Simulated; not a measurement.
# GaSbHF: the cost of one run

Method: DFT PBE+D3(BJ), scalar-relativistic, plane waves, PAW.

4 further runs of the same task are left out: 4 set aside as unsound or not needed.

### Step 1. The starting structure

Symmetry: Cm, No. 8, monoclinic system. Conventional cell: a = 7.533 Å, b = 4.349 Å, c = 18.705 Å, α = 90.00°, β = 90.00°, γ = 90.00°. Around Ga (site symmetry m) lie 1 F at 1.40 Å. Sb (site symmetry m) has 1 H at 2.01 Å as nearest neighbours. F (site symmetry m) is surrounded by 1 H at 0.83 Å. Around H (site symmetry m) lie 1 F at 0.83 Å.

As a file:

```xyz
4
Lattice="4.3492 0.0000 0.0000 -2.1746 3.7665 0.0000 0.0000 0.0000 18.7051" Properties=species:S:1:pos:R:3 pbc="T T T"
Ga    0.0000    2.5110    4.7051
Sb    2.1746    1.2555    4.0000
F    -0.7279    2.0907    5.8251
H    -1.4467    1.6757    5.8251
```

This is the geometry of the first run shown, built on a cell relaxed beforehand with the same method.

### Step 2. Plan of the line

Atoms count from 1 in the order of the input.

HF lies flat over one site of a rigid substrate while its bond length and height are varied.

- distance F3-H4: 8 values from 0.830 to 2.578 Å
- height of the HF axis above the plane of Ga1: 8 values from 0.80 to 3.60 Å

Nothing else is relaxed. Points are written as (first, second).

### Step 3. Point (0.830 Å, 1.12 Å)

The cell repeats along c, and a dipole correction in the vacuum removes the field between the copies.

Input file input.yaml:

```yaml
crystal:
  lattice:
    - [4.3491655207, 0.0, 0.0]
    - [-2.1745827604, 3.7664878262, 0.0]
    - [0.0, 0.0, 18.7051453226]
  atoms:
    - { symbol: Ga, position: [0.3333333333, 0.6666666667, 0.2515428371] }
    - { symbol: Sb, position: [0.6666666667, 0.3333333333, 0.2138449037] }
    - { symbol: F, position: [0.1101822226, 0.5550915506, 0.3114194101] }
    - { symbol: H, position: [-0.1101822226, 0.4449084494, 0.3114194101] }
basis:
  ecutwfc: 420
kpoints:
  mp_grid: { grid: [6, 6, 1] }
hamiltonian:
  xc: pbe
  pseudopotentials: { kind: paw, paw: { folder: soft_1 } }
  dispersion: d3bj
scf:
  occupations: { method: gaussian, width: 0.05 }
output:
  forces: true
  eigenvalues: true
efield:
  axis: 3
  dipole_correction: true
  ramp_width: 0.04
```

Started as:

```bash
$ dft run input.yaml --threads 1 --pin off --max-ram 3072MiB --backend cpu --events-out ev --progress --plain --runs-dir out
```

**Question.** How long does this run take on 1 thread of Arm Neoverse V1, shared host, and how much memory does it need?

About 13 s, with a peak of 0.45 GiB.
